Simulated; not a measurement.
# C2H3Ge (SMILES [C]#[C][GeH3]) at RPA@PBE/def2-SVPD

Aim: the vertical electron affinity of C2H3Ge at RPA@PBE/def2-SVPD, from 2 runs. 

The results are computed with an electronic-structure code.

55 further runs of the same task are left out: 6 that didn't finish, 49 set aside as unsound or not needed. Runs told in other sessions of the task aren't counted.

## 1. The molecule

C2H3Ge has 6 atoms, charge 0, and is taken as a doublet. As SMILES, `[C]#[C][GeH3]`. Geometry: relaxed at PBE0-D4/def2-TZVP.

Bond lengths: C1–C2 1.211 Å, C2–Ge3 1.905 Å, Ge3–H4 1.532 Å, Ge3–H5 1.532 Å, Ge3–H6 1.532 Å. Angles: C1–C2–Ge3 180.0°, C2–Ge3–H4 108.1°, C2–Ge3–H5 108.1°, C2–Ge3–H6 108.1°, H4–Ge3–H5 110.8°, H4–Ge3–H6 110.8°, H5–Ge3–H6 110.8°.

## 2. The energy at RPA@PBE/def2-SVPD

The input, molecule.yaml:

```yaml
crystal:
  periodic: [false, false, false]
  atoms:
    - {symbol: C, position_ang: [1.063000, -1.993700, 1.127200]}
    - {symbol: C, position_ang: [0.554800, -1.039400, 0.581600]}
    - {symbol: Ge, position_ang: [-0.244200, 0.461100, -0.277700]}
    - {symbol: H, position_ang: [-1.482100, -0.028100, -1.035900]}
    - {symbol: H, position_ang: [0.783700, 1.059700, -1.242900]}
    - {symbol: H, position_ang: [-0.633000, 1.476400, 0.801400]}
basis:
  gaussian: {orbitals: def2-SVPD}
accuracy: high
hamiltonian: {xc: pbe}
magnetization: {spin_polarized: true, initial_magnetization: 1}
correlation: {method: rpa, frozen_orbitals: {C: 1, Ge: 9, H: 0}}
```

The run is started by

```sh
$ dft run molecule.yaml --threads 1 --pin off --max-ram 3480MiB --events-out events.jsonl --progress --plain --runs-dir runs
```

What it wrote:

```text
Warning: RAYON_NUM_THREADS=1 ignored (pool sized by the plan → 1); use --threads N
Functional definition: PBE
  name "PBE"
  parameter kappa = 0.804
  parameter beta = 0.06672455060314922
  exchange = pbe_x(kappa = kappa, mu = beta*pi^2/3)
  correlation = pbe_c(beta = beta)
2013 factors; integrals over basis functions are off by at most 4.5e-9 eV
mean field evaluation 1: about -58610.0413 eV, gradient 3.4e1 eV
mean field evaluation 2: about -58610.0369 eV, gradient 3.4e1 eV
mean field evaluation 4: about -58610.9284 eV, gradient 2.9e1 eV
mean field evaluation 8: about -58615.5217 eV, gradient 1.7e-1 eV
mean field evaluation 16: about -58615.5220 eV, gradient 1.8e-4 eV
mean field evaluation 32: about -58614.8392 eV, gradient 8.4e0 eV
mean field evaluation 64: about -58615.5162 eV, gradient 3.9e-1 eV
mean field -58615.52196501 eV, -2154.0807011864 hartree, gradient 4.1e-8 eV, S^2 0.771259; 6 other end points of the search recorded, 0 dependent functions left out
11 core orbitals not correlated: weight in the atoms' cores, before any rotation towards them, 1.000 or more for the frozen orbitals, at most 0.000 for the correlated occupied ones
reference -58567.69045989 eV, -2152.3229257945 hartree; 13, 12 occupied and 78, 79 virtual orbitals, 2013 factors
Total energy: -58588.10769932 eV, -2153.0732455043 hartree
```

Wall time 34 s (1 thread of Arm Neoverse V1, shared host); peak memory 0.45 GiB.

## 3. The singlet anion, same level

Changes to molecule.yaml since step 2:

```diff
@@ -11,5 +11,5 @@
   gaussian: {orbitals: def2-SVPD}
+total_charge: -1
+hamiltonian: {xc: pbe}
+correlation: {method: rpa, frozen_orbitals: {C: 1, Ge: 9, H: 0}}
 accuracy: high
-hamiltonian: {xc: pbe}
-magnetization: {spin_polarized: true, initial_magnetization: 1}
-correlation: {method: rpa, frozen_orbitals: {C: 1, Ge: 9, H: 0}}
```

The run is started by

```sh
$ dft run molecule.yaml --threads 1 --pin off --max-ram 3480MiB --events-out events.jsonl --progress --plain --runs-dir runs
```

What it wrote, shortened:

```text
Warning: RAYON_NUM_THREADS=1 ignored (pool sized by the plan → 1); use --threads N
[... 2 set-up lines as earlier in the session ...]
[...]
2014 factors; integrals over basis functions are off by at most 4.5e-9 eV
[...]
mean field -58618.48340694 eV, -2154.1895321698 hartree, gradient 7.6e-8 eV, S^2 0.000000; 0 other end points of the search recorded, 0 dependent functions left out
11 core orbitals not correlated: weight in the atoms' cores, before any rotation towards them, 1.000 or more for the frozen orbitals, at most 0.000 for the correlated occupied ones
reference -58569.54526336 eV, -2152.3910885646 hartree; 13, 13 occupied and 78, 78 virtual orbitals, 2014 factors
Total energy: -58591.12070722 eV, -2153.1839715022 hartree
```

Wall time 15 s (1 thread of Arm Neoverse V1, shared host); peak memory 0.36 GiB.

## 4. Summary of results

Level: RPA@PBE/def2-SVPD, 11 core orbitals frozen.

```
                                         quantity           value
                     doublet C2H3Ge: total energy  -2153.07325 Eh
 doublet C2H3Ge: RPA correlation energy (valence)      -750.3 mEh
doublet C2H3Ge: ⟨S²⟩ of the reference determinant           0.771
                      singlet anion: total energy  -2153.18397 Eh
  singlet anion: RPA correlation energy (valence)      -792.9 mEh
vertical electron affinity (to the singlet anion)        3.013 eV
```

**Reading.** At fixed nuclei the extra electron is bound by 3.01 eV (69 kcal/mol).
